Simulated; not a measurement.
# H6Os: what a guessed cell relaxes into, part 2 of 4

Where does this trial cell of H6Os go when cell and atoms are let free?

DFT PBE, scalar-relativistic, plane waves, PAW. Earlier steps stand in the parts before.

## Step 3: Rough relaxation on the coarse mesh

Contents of input.yaml:

```yaml
crystal:
  lattice:
    - [3.77744558, 0.0, 0.0]
    - [0.0, 3.77744558, 0.0]
    - [0.0, 0.0, 5.14324827]
  atoms:
    - { symbol: H, position: [0.29966746, 0.29966746, 0.5] }
    - { symbol: H, position: [0.70033254, 0.70033254, 0.5] }
    - { symbol: H, position: [0.70033254, 0.29966746, 0.5] }
    - { symbol: H, position: [0.29966746, 0.70033254, 0.5] }
    - { symbol: H, position: [0.0, 0.5, 0.0] }
    - { symbol: H, position: [0.5, 0.0, 0.0] }
    - { symbol: Os, position: [0.0, 0.0, 0.5] }
basis:
  ecutwfc: 420
kpoints:
  mp_grid: { grid: [4, 4, 4] }
hamiltonian:
  xc: pbe
scf:
  occupations: { method: gaussian, width: 0.1 }
  lower_state_search: "off"
output:
  forces: true
  stress: true
  eigenvalues: true
relax:
  adjacent_minimum: "off"
  f_tol: 0.04
  max_steps: 70
  cell: { stress_tol: 0.4 }
```

The run is started by

```bash
dft run input.yaml --threads 1 --pin off --max-ram 2048MiB --backend cpu --events-out ev --progress --plain --runs-dir out
```

What it wrote:

```text
Warning: RAYON_NUM_THREADS=1 ignored (pool sized by the plan → 1); use --threads N
Engine: dft, x86_64-unknown-linux-gnu
Pseudopotentials: kind: paw
Pseudopotential: H, paw, valence charge 1, recommended cutoff 420 eV (normal), H.paw
Pseudopotential: Os, paw, valence charge 16, recommended cutoff 420 eV (normal), Os.paw
Functional definition: PBE
  parameter kappa = 0.804
  parameter beta = 0.06672455060314922
  exchange = pbe_x(kappa = kappa, mu = beta*pi^2/3)
  correlation = pbe_c(beta = beta)
Crystal: 7 atoms, lattice volume = 73.389 Å³
Basis set: ecut = 420 eV, 1465 PW (Γ), exchange–correlation on 54×54×72 points (8 copies of the dense FFT grid, shifted against one another)
Bands: 18, of which v1, the nominal top of the filled ones, is band 11 counted from 1 (10 counted from 0)
Symmetry: 16 space group operations
Space group: P4/mmm (ITA 123), of the structure as read, at distance tolerance 4.2e-5 Å
k-points: 18 of 64
Non-local potential: H, projectors of the file, l = 0: 2, l = 1: 1
Non-local potential: Os, projectors of the file, l = 0: 3, l = 1: 2, l = 2: 2, l = 3: 1
PAW form: soft (Blöchl's): semilocal exchange-correlation on the pseudo side does not see the compensation charge
PAW one-centre angular grid: H, 110 points (default); XC on 64 Gauss nodes
PAW one-centre angular grid: Os, 590 points (default); XC on 64 Gauss nodes
Initial density: superposition of atomic densities (neutral atoms: chi_scale 0, normalization atom), corrected by the library's trained network
Initial wavefunctions: pseudopotential atomic-orbital guess
Functional: x = pbe(κ = 0.804, μ = 0.2195149727645171), c = pbe(β = 0.06672455060314922)
SCF iter   1: F=—  HF=-11468.129439 eV  |F-HF|=—  |Δ(HF+E_count)|=         —  Δρ=2.60e-2  dr2=4.19e-1  ethr=1.77e-3  ⟨swp⟩=5.4  Hψ=1502  notcnv=0  defer=1
preconditioner: auto → LDOS  [insulator: Δε(μ)=0.099 eV  Ē_g=7.835 eV  σ=0.100 eV  W_gap=0.52  n_scr=14 (ndim 8)  ℏωp=16.2 eV  f_vac=0.017  D(μ)=3.50/eV (n_scr^D=28)  ε∞_Penn≈5.3  β→1.0]
SCF iter   2: F=—  HF=-11468.219353 eV  |F-HF|=—  |Δ(HF+E_count)|=   8.99e-2  Δρ=3.34e-2  dr2=9.48e-1  ethr=1.77e-3  ⟨swp⟩=2.0  Hψ=714  notcnv=0  defer=24
SCF iter   3: F=—  HF=-11468.094190 eV  |F-HF|=—  |Δ(HF+E_count)|=   1.25e-1  Δρ=1.10e-2  dr2=1.13e-1  ethr=1.77e-3  ⟨swp⟩=2.0  Hψ=347  notcnv=0  defer=24
SCF iter   4: F=—  HF=-11468.080117 eV  |F-HF|=—  |Δ(HF+E_count)|=   1.41e-2  Δρ=2.05e-3  dr2=2.61e-3  ethr=5.14e-4  ⟨swp⟩=1.1  Hψ=397  notcnv=0  defer=21
SCF iter   5: F=—  HF=-11468.080300 eV  |F-HF|=—  |Δ(HF+E_count)|=   1.83e-4  Δρ=5.95e-4  dr2=5.27e-4  ethr=1.19e-5  ⟨swp⟩=1.5  Hψ=345  notcnv=0  defer=21
SCF iter   6: F=—  HF=-11468.080334 eV  |F-HF|=—  |Δ(HF+E_count)|=   3.36e-5  Δρ=6.74e-4  dr2=4.88e-4  ethr=2.40e-6  ⟨swp⟩=2.5  Hψ=406  notcnv=0  defer=21
SCF iter   7: F=—  HF=-11468.080278 eV  |F-HF|=—  |Δ(HF+E_count)|=   5.53e-5  Δρ=2.10e-4  dr2=5.90e-5  ethr=2.22e-6  ⟨swp⟩=1.0  Hψ=307  notcnv=0  defer=21
SCF iter   8: F=—  HF=-11468.080250 eV  |F-HF|=—  |Δ(HF+E_count)|=   2.78e-5  Δρ=1.56e-5  dr2=1.49e-7  ethr=2.68e-7  ⟨swp⟩=1.1  Hψ=302  notcnv=0  defer=21
SCF iter   9: F=-11468.080250 eV  HF=-11468.080250 eV  |F-HF|=9.80e-10  |Δ(HF+E_count)|=   5.14e-8  Δρ=3.98e-6  dr2=1.32e-8  ethr=4.55e-10  ⟨swp⟩=8.3  Hψ=1302  notcnv=0
SCF 1 converged in 9 iterations: F = -11468.080250 eV  dr2 = 1.32e-8
relax step   1: F+E_penalty+E_count = -11468.08025048 eV  Δ(F+E_penalty+E_count) = +0.000e0 eV  max|allowed force component| = 1.560e0 eV/Å  Δτ_max = 0.0000 Å  P = -2.075 GPa  Ω = 73.389 Å³  (9 SCF iters, dr2 threshold 1.00e-7 eV, accepted)
Crystal: 7 atoms, lattice volume = 67.853 Å³
Basis set: ecut = 420 eV, 1321 PW (Γ), exchange–correlation on 54×54×72 points (8 copies of the dense FFT grid, shifted against one another)
Initial density: handed on by an earlier stage of this run
Initial wavefunctions: those handed on with the density
iter 1 solved again at ethr=1.43e-3 eV; its pass at ethr=3.10e-3 eV (dr2=3.15e-1 eV) is discarded
SCF iter   1: F=—  HF=-11469.158082 eV  |F-HF|=—  |Δ(HF+E_count)|=         —  Δρ=2.23e-2  dr2=3.18e-1  ethr=1.43e-3  ⟨swp⟩=1.0  Hψ=1936  notcnv=0
preconditioner: auto → Kerker (q_TF=auto, 2.261 Å⁻¹)  [metal: Δε(μ)=0.069 eV  Ē_g=7.899 eV  σ=0.100 eV  W_gap=0.36  n_scr=14 (ndim 8)  ℏωp=16.9 eV  f_vac=0.008  D(μ)=4.09/eV (n_scr^D=36)]
SCF iter   2: F=—  HF=-11469.110670 eV  |F-HF|=—  |Δ(HF+E_count)|=   4.74e-2  Δρ=9.29e-3  dr2=7.09e-2  ethr=1.43e-3  ⟨swp⟩=1.2  Hψ=327  notcnv=0
SCF iter   3: F=—  HF=-11469.101807 eV  |F-HF|=—  |Δ(HF+E_count)|=   8.86e-3  Δρ=3.49e-3  dr2=8.40e-3  ethr=3.22e-4  ⟨swp⟩=1.0  Hψ=324  notcnv=0
SCF iter   4: F=—  HF=-11469.100978 eV  |F-HF|=—  |Δ(HF+E_count)|=   8.29e-4  Δρ=6.00e-4  dr2=1.76e-4  ethr=3.82e-5  ⟨swp⟩=1.8  Hψ=410  notcnv=0
SCF iter   5: F=—  HF=-11469.101042 eV  |F-HF|=—  |Δ(HF+E_count)|=   6.37e-5  Δρ=1.73e-4  dr2=3.22e-5  ethr=8.01e-7  ⟨swp⟩=2.7  Hψ=453  notcnv=0
SCF iter   6: F=—  HF=-11469.101051 eV  |F-HF|=—  |Δ(HF+E_count)|=   9.07e-6  Δρ=6.08e-5  dr2=5.77e-6  ethr=1.47e-7  ⟨swp⟩=1.6  Hψ=335  notcnv=0
SCF iter   7: F=-11469.101058 eV  HF=-11469.101058 eV  |F-HF|=1.67e-7  |Δ(HF+E_count)|=   6.86e-6  Δρ=2.15e-5  dr2=6.78e-7  ethr=3.18e-9  ⟨swp⟩=4.7  Hψ=1356  notcnv=0
SCF 2 converged in 7 iterations: F = -11469.101058 eV  dr2 = 6.78e-7
relax step   2: F+E_penalty+E_count = -11469.10105803 eV  Δ(F+E_penalty+E_count) = -1.021e0 eV  max|allowed force component| = 4.404e-1 eV/Å  Δτ_max = 0.1167 Å  P = -8.169 GPa  Ω = 67.853 Å³  energy of the carried Pulay correction = +6.075e-3 eV  (7 SCF iters, dr2 threshold 7.00e-7 eV, accepted)
Crystal: 7 atoms, lattice volume = 63.261 Å³
Basis set: ecut = 420 eV, 1231 PW (Γ), exchange–correlation on 54×54×72 points (8 copies of the dense FFT grid, shifted against one another)
iter 1 solved again at ethr=1.41e-4 eV; its pass at ethr=3.10e-3 eV (dr2=3.10e-2 eV) is discarded
SCF iter   1: F=—  HF=-11469.626234 eV  |F-HF|=—  |Δ(HF+E_count)|=         —  Δρ=7.22e-3  dr2=3.14e-2  ethr=1.41e-4  ⟨swp⟩=1.2  Hψ=1936  notcnv=0
preconditioner: auto → Kerker (q_TF=auto, 2.288 Å⁻¹)  [metal: Δε(μ)=0.042 eV  Ē_g=8.224 eV  σ=0.100 eV  W_gap=0.23  n_scr=14 (ndim 8)  ℏωp=17.5 eV  f_vac=0.007  D(μ)=4.70/eV (n_scr^D=56)]
SCF iter   2: F=—  HF=-11469.622023 eV  |F-HF|=—  |Δ(HF+E_count)|=   4.21e-3  Δρ=3.61e-3  dr2=1.02e-2  ethr=1.41e-4  ⟨swp⟩=1.0  Hψ=324  notcnv=0
SCF iter   3: F=—  HF=-11469.620690 eV  |F-HF|=—  |Δ(HF+E_count)|=   1.33e-3  Δρ=9.90e-4  dr2=8.58e-4  ethr=4.63e-5  ⟨swp⟩=1.1  Hψ=326  notcnv=0
SCF iter   4: F=—  HF=-11469.620790 eV  |F-HF|=—  |Δ(HF+E_count)|=   1.00e-4  Δρ=3.34e-4  dr2=1.05e-4  ethr=3.90e-6  ⟨swp⟩=1.9  Hψ=375  notcnv=0
SCF iter   5: F=—  HF=-11469.620901 eV  |F-HF|=—  |Δ(HF+E_count)|=   1.11e-4  Δρ=9.32e-5  dr2=8.53e-6  ethr=4.79e-7  ⟨swp⟩=2.1  Hψ=398  notcnv=0
SCF iter   6: F=-11469.620915 eV  HF=-11469.620914 eV  |F-HF|=4.15e-7  |Δ(HF+E_count)|=   1.36e-5  Δρ=2.24e-5  dr2=3.80e-7  ethr=3.18e-9  ⟨swp⟩=4.6  Hψ=1367  notcnv=0
SCF 3 converged in 6 iterations: F = -11469.620915 eV  dr2 = 3.80e-7
relax step   3: F+E_penalty+E_count = -11469.62091475 eV  Δ(F+E_penalty+E_count) = -5.199e-1 eV  max|allowed force component| = 1.162e-1 eV/Å  Δτ_max = 0.0390 Å  P = -9.629 GPa  Ω = 63.261 Å³  energy of the carried Pulay correction = +1.149e-2 eV  (6 SCF iters, dr2 threshold 7.00e-7 eV, accepted)
[... from here on, the SCF cycles and remarks between the steps are left out ...]
relax step   4: F+E_penalty+E_count = -11470.11548962 eV  Δ(F+E_penalty+E_count) = -4.946e-1 eV  max|allowed force component| = 3.468e-2 eV/Å  Δτ_max = 0.0173 Å  P = -10.359 GPa  Ω = 59.242 Å³  energy of the carried Pulay correction = +1.654e-2 eV  (7 SCF iters, dr2 threshold 7.00e-7 eV, accepted)
relax step   5: F+E_penalty+E_count = -11470.64176524 eV  Δ(F+E_penalty+E_count) = -5.263e-1 eV  max|allowed force component| = 1.246e-1 eV/Å  Δτ_max = 0.0099 Å  P = -10.898 GPa  Ω = 55.473 Å³  energy of the carried Pulay correction = +2.156e-2 eV  (7 SCF iters, dr2 threshold 7.00e-7 eV, accepted)
relax step   6: F+E_penalty+E_count = -11471.20913445 eV  Δ(F+E_penalty+E_count) = -5.674e-1 eV  max|allowed force component| = 1.620e-1 eV/Å  Δτ_max = 0.0050 Å  P = -11.268 GPa  Ω = 51.898 Å³  energy of the carried Pulay correction = +2.660e-2 eV  (6 SCF iters, dr2 threshold 7.00e-7 eV, accepted)
relax step   7: F+E_penalty+E_count = -11471.79754420 eV  Δ(F+E_penalty+E_count) = -5.884e-1 eV  max|allowed force component| = 1.741e-1 eV/Å  Δτ_max = 0.0028 Å  P = -11.197 GPa  Ω = 48.428 Å³  energy of the carried Pulay correction = +3.178e-2 eV  (6 SCF iters, dr2 threshold 7.00e-7 eV, accepted)
relax step   8: F+E_penalty+E_count = -11472.37796362 eV  Δ(F+E_penalty+E_count) = -5.804e-1 eV  max|allowed force component| = 2.282e-1 eV/Å  Δτ_max = 0.0019 Å  P = -10.176 GPa  Ω = 45.011 Å³  energy of the carried Pulay correction = +3.717e-2 eV  (6 SCF iters, dr2 threshold 7.00e-7 eV, accepted)
relax step   9: F+E_penalty+E_count = -11472.94272876 eV  Δ(F+E_penalty+E_count) = -5.648e-1 eV  max|allowed force component| = 1.941e-1 eV/Å  Δτ_max = 0.0100 Å  P = -7.628 GPa  Ω = 41.763 Å³  energy of the carried Pulay correction = +4.258e-2 eV  (6 SCF iters, dr2 threshold 7.00e-7 eV, accepted)
relax step  10: F+E_penalty+E_count = -11473.39828193 eV  Δ(F+E_penalty+E_count) = -4.556e-1 eV  max|allowed force component| = 7.093e-2 eV/Å  Δτ_max = 0.0152 Å  P = -1.994 GPa  Ω = 38.710 Å³  energy of the carried Pulay correction = +4.794e-2 eV  (6 SCF iters, dr2 threshold 7.00e-7 eV, accepted)
relax step  11: F+E_penalty+E_count = -11473.77882664 eV  Δ(F+E_penalty+E_count) = -3.805e-1 eV  max|allowed force component| = 9.139e-3 eV/Å  Δτ_max = 0.0193 Å  P = +4.937 GPa  Ω = 36.303 Å³  energy of the carried Pulay correction = +5.237e-2 eV  (7 SCF iters, dr2 threshold 7.00e-7 eV, accepted)
relax step  12: F+E_penalty+E_count = -11473.80265561 eV  Δ(F+E_penalty+E_count) = -2.383e-2 eV  max|allowed force component| = 4.628e-2 eV/Å  Δτ_max = 0.0306 Å  P = +16.000 GPa  Ω = 34.775 Å³  energy of the carried Pulay correction = +5.527e-2 eV  (6 SCF iters, dr2 threshold 7.00e-7 eV, accepted)
relax step  13: F+E_penalty+E_count = -11473.99260918 eV  Δ(F+E_penalty+E_count) = -1.900e-1 eV  max|allowed force component| = 6.085e-2 eV/Å  Δτ_max = 0.0054 Å  P = +0.441 GPa  Ω = 37.452 Å³  energy of the carried Pulay correction = +5.023e-2 eV  (6 SCF iters, dr2 threshold 7.00e-7 eV, accepted)
relax step  14: F+E_penalty+E_count = -11474.01216479 eV  Δ(F+E_penalty+E_count) = -1.956e-2 eV  max|allowed force component| = 1.215e-2 eV/Å  Δτ_max = 0.0241 Å  P = -1.402 GPa  Ω = 38.257 Å³  energy of the carried Pulay correction = +4.876e-2 eV  (6 SCF iters, dr2 threshold 7.00e-7 eV, accepted)
relax step  15: F+E_penalty+E_count = -11474.01441421 eV  Δ(F+E_penalty+E_count) = -2.249e-3 eV  max|allowed force component| = 8.133e-3 eV/Å  Δτ_max = 0.0012 Å  P = -0.343 GPa  Ω = 37.998 Å³  energy of the carried Pulay correction = +4.923e-2 eV  (6 SCF iters, dr2 threshold 7.00e-7 eV, accepted)
relax step  16: F+E_penalty+E_count = -11474.00734590 eV  Δ(F+E_penalty+E_count) = +7.068e-3 eV  max|allowed force component| = 7.475e-3 eV/Å  Δτ_max = 0.0000 Å  P = -0.476 GPa  Ω = 37.998 Å³  stress off target by 6.81e-1 GPa  SCF on the basis re-selected at this cell (its energy is not comparable with the rows above)  (6 SCF iters)
relax step  17: F+E_penalty+E_count = -11474.00763137 eV  Δ(F+E_penalty+E_count) = -2.855e-4 eV  max|allowed force component| = 1.367e-2 eV/Å  Δτ_max = 0.0016 Å  P = +0.140 GPa  Ω = 37.895 Å³  energy of the carried Pulay correction = +1.904e-4 eV  (6 SCF iters, dr2 threshold 7.00e-7 eV, accepted)
iter 1 solved again at ethr=3.70e-8 eV; its pass at ethr=3.10e-3 eV (dr2=8.15e-6 eV) is discarded
SCF iter   1: F=—  HF=-11474.007453 eV  |F-HF|=—  |Δ(HF+E_count)|=         —  Δρ=1.39e-5  dr2=7.68e-9  ethr=3.70e-8  ⟨swp⟩=3.0  Hψ=2295  notcnv=0
preconditioner: auto → none  [insulator: Δε(μ)=0.266 eV  Ē_g=11.114 eV  σ=0.100 eV  W_gap=0.50  n_scr=8 (ndim 8)  ℏωp=22.6 eV  f_vac=0.000  D(μ)=0.71/eV (n_scr^D=4)  ε∞_Penn≈5.1]
SCF iter   2: F=—  HF=-11474.007436 eV  |F-HF|=—  |Δ(HF+E_count)|=   1.69e-5  Δρ=7.10e-6  dr2=1.81e-9  ethr=3.49e-11  ⟨swp⟩=2.0  Hψ=507  notcnv=0
iter 3 did not close the SCF: its close was put off for the readings that it lacked (scf_convergence_deferred on its scf_iter line)
SCF iter   3: F=-11474.007436 eV  HF=-11474.007436 eV  |F-HF|=3.09e-11  |Δ(HF+E_count)|=   1.71e-8  Δρ=5.09e-7  dr2=3.40e-11  ethr=8.22e-12  ⟨swp⟩=2.0  Hψ=447  notcnv=0
iter 4 did not close the SCF: its close was put off for the readings that it lacked (scf_convergence_deferred on its scf_iter line)
SCF iter   4: F=-11474.007436 eV  HF=-11474.007436 eV  |F-HF|=7.28e-12  |Δ(HF+E_count)|=  4.37e-11  Δρ=1.45e-7  dr2=1.97e-12  ethr=1.00e-12  ⟨swp⟩=1.0  Hψ=324  notcnv=0
iter 5 did not close the SCF: its close was put off for the readings that it lacked (scf_convergence_deferred on its scf_iter line)
SCF iter   5: F=-11474.007436 eV  HF=-11474.007436 eV  |F-HF|=3.64e-12  |Δ(HF+E_count)|=    0.00e0  Δρ=4.79e-8  dr2=2.05e-13  ethr=1.00e-12  ⟨swp⟩=1.0  Hψ=324  notcnv=0
iter 6 did not close the SCF: its close was put off for the readings that it lacked (scf_convergence_deferred on its scf_iter line)
SCF iter   6: F=-11474.007436 eV  HF=-11474.007436 eV  |F-HF|=0.00e0  |Δ(HF+E_count)|=  3.64e-12  Δρ=5.08e-9  dr2=2.74e-15  ethr=1.00e-12  ⟨swp⟩=1.0  Hψ=324  notcnv=0
SCF iter   7: F=-11474.007436 eV  HF=-11474.007436 eV  |F-HF|=0.00e0  |Δ(HF+E_count)|=  1.82e-12  Δρ=1.29e-9  dr2=1.66e-16  ethr=1.00e-12  ⟨swp⟩=1.1  Hψ=721  notcnv=0
SCF 18 converged in 7 iterations: F = -11474.007436 eV  dr2 = 1.66e-16
relax step  18: F+E_penalty+E_count = -11474.00743622 eV  Δ(F+E_penalty+E_count) = +1.951e-4 eV  max|allowed force component| = 1.371e-2 eV/Å  Δτ_max = 0.0000 Å  P = +0.135 GPa  Ω = 37.895 Å³  stress off target by 2.59e-1 GPa  SCF on the basis re-selected at this cell (its energy is not comparable with the rows above)  (7 SCF iters)
basis re-selected at this cell: Δ(F+E_penalty+E_count) = +1.951e-4 eV, ΔP = -0.005 GPa vs the last step (what re-selecting the basis moved, of the pressure what is left beyond the Pulay correction that the steps carried, after the strain that the cell walked since its last selection, with what the two solves' SCF thresholds leave and, on support functions, any second-order correction that the steps lacked; it is no measure of the basis error at this ecutwfc). This SCF's stress stands 2.59e-1 GPa from its target on what of the cell is left free (relax.cell.stress_tol is 4.00e-1 GPa) and its largest allowed force component is 1.37e-2 eV/Å (relax.f_tol is 4.00e-2 eV/Å): within both
SCF converged after 7 iterations
Free energy (F): -11474.007436 eV
Harris-Foulkes:  -11474.007436 eV  (|F-HF|=0.00e0)
Internal energy: -11474.003899 eV  (E = F + TS)
E sigma→0 (E₀):  -11474.005668 eV
Entropy (-TS):   -0.003537 eV (-0.505 meV/atom)
Fermi energy:    10.129775 eV
--- Per-component energies (eV) ---
  E_band       = -287.272987
  E_kinetic    = 636.604884
  E_local      = -1732.945553  (includes V_loc(G=0)·N_el)
  E_nonlocal   = 6.408117
  E_hartree    = 683.045395
  E_xc         = -318.095063
  E_vxc        = -350.788470  (∫ρ·V_xc dr)
  E_paw        = -9014.332349  (= ΣΔE_a)
  E_vpaw       = -212.637304  (= ΣTr[D̂ρ^β])
  E_aug_tail   = -0.005452  (compensation charges beyond the density's cutoff)
  E_ewald      = -1734.683878
  E_smearing   = -0.003537  (= −TS)
  E_closure    = -0.000000  (closes the sum)
  Σ components = -11474.007436   (vs F -11474.007436, Δ=0.00e0)
--- Forces (eV/Å), atoms counted from 1 ---
  atom   1  H      0.01370512     0.01370512     0.00000000
  atom   2  H     -0.01370512    -0.01370512     0.00000000
  atom   3  H     -0.01370512     0.01370512     0.00000000
  atom   4  H      0.01370512    -0.01370512     0.00000000
  atom   5  H      0.00000000    -0.00000000     0.00000000
  atom   6  H      0.00000000    -0.00000000     0.00000000
  atom   7  Os     0.00000000    -0.00000000     0.00000000
  max |Σ_I F_I| component: 1.73e-18 eV/Å
--- Stress (GPa, compression-positive) ---
        0.259077       0.000000       0.000000
        0.000000       0.259077       0.000000
        0.000000       0.000000      -0.112552
  P = ⅓ Tr σ = 0.1352 GPa (1.352 kbar)
--- Band table (eV; the first three rows and the last of 18) ---
  k-point 0: bands = ["-76.1248", "-35.5504", "-35.5504", "-35.0935", "-2.3061", "3.8667", "4.2296", "5.8163", "7.4163", "7.4163", "11.1222", "11.1222", "11.6923", "13.8910", "17.3461", "20.1496", "20.1496", "22.3913"]
  k-point 1: bands = ["-76.0833", "-35.6586", "-35.4902", "-35.4902", "-0.9740", "5.0852", "6.2736", "6.5125", "7.2505", "7.2505", "9.5800", "9.5800", "11.5509", "12.5030", "15.4461", "22.7392", "23.1802", "23.6452"]
  k-point 2: bands = ["-76.0415", "-36.1917", "-35.4293", "-35.4293", "1.3400", "5.2610", "6.1792", "6.1792", "6.7853", "7.8524", "9.2454", "9.8978", "9.8978", "13.6758", "19.9180", "20.4334", "22.3008", "22.3008"]
  k-point 17: bands = ["-76.0413", "-36.1890", "-35.4375", "-35.4375", "2.5388", "3.9189", "3.9189", "7.5949", "7.9393", "7.9393", "9.6275", "12.6923", "12.7309", "12.7309", "13.7816", "14.4462", "17.7513", "24.0035"]
--- Relaxed structure (16 steps of the walk, 16 accepted, 2 SCFs on fresh bases) ---
  F+E_penalty+E_count = -11474.00743622 eV   max|allowed force component| = 1.371e-2 eV/Å   (the final SCF, on the basis selected at the relaxed cell)
  cell:  # Å, volume = 37.8945 Å³
    - [3.878376841627956, 6.7333693077181615e-34, 0.0]
    - [-8.036602076953934e-34, 3.878376841627956, 0.0]
    - [0.0, 0.0, 2.5192810010727698]
  atoms:
    - { symbol: H, position: [0.31606843837845516, 0.31606843837845516, 0.5] }
    - { symbol: H, position: [0.6839315616215449, 0.6839315616215449, 0.5] }
    - { symbol: H, position: [0.6839315616215449, 0.31606843837845516, 0.5] }
    - { symbol: H, position: [0.31606843837845516, 0.6839315616215449, 0.5] }
    - { symbol: H, position: [1.4391999433891523e-18, 0.5, 0.0] }
    - { symbol: H, position: [0.5, 1.6811167429901754e-19, 0.0] }
    - { symbol: Os, position: [1.4391999433891505e-18, 1.6811167429901744e-19, 0.5] }
```

Wall time 49 s (1 thread of Intel Xeon Platinum 8259CL at 2.50GHz (Skylake/Cascade Lake), shared host); peak memory 0.42 GiB.

Relaxation path:

```
step  energy from step 1 (eV/cell)  largest force component (eV/Å)  pressure (GPa)  volume (Å³)
   1                        0.0000                          1.5605           -2.07        73.39
   2                       -1.0208                          0.4404           -8.17        67.85
   3                       -1.5407                          0.1162           -9.63        63.26
   4                       -2.0352                          0.0347          -10.36        59.24
   5                       -2.5615                          0.1246          -10.90        55.47
   6                       -3.1289                          0.1620          -11.27        51.90
   7                       -3.7173                          0.1741          -11.20        48.43
   8                       -4.2977                          0.2282          -10.18        45.01
   9                       -4.8625                          0.1941           -7.63        41.76
  10                       -5.3180                          0.0709           -1.99        38.71
  11                       -5.6986                          0.0091            4.94        36.30
  12                       -5.7224                          0.0463           16.00        34.78
  13                       -5.9124                          0.0608            0.44        37.45
  14                       -5.9319                          0.0122           -1.40        38.26
  15                       -5.9342                          0.0081           -0.34        38.00
  16                       -5.9271                          0.0075           -0.48        38.00
  17                       -5.9274                          0.0137            0.14        37.89
  18                       -5.9272                          0.0137            0.14        37.89
```

Step 1 is the start. Steps 16, 18 each repeat the geometry before them on a plane-wave basis chosen anew, so the energy can jump there without any move.

|  | before | after | change |
| --- | --- | --- | --- |
| a (Å) | 3.777 | 3.878 | +2.7 % |
| b (Å) | 3.777 | 3.878 | +2.7 % |
| c (Å) | 5.143 | 2.519 | -51.0 % |
| volume (Å³/atom) | 10.48 | 5.41 | -48.4 % |
| shortest distance (Å) | 1.513 | 1.427 | -5.7 % |
| space group (0.01 Å) | P4/mmm | P4/mmm | same |

The run keeps the 16 symmetry operations of the start, so it could not have lowered the symmetry.

[end of part 2 of 4]
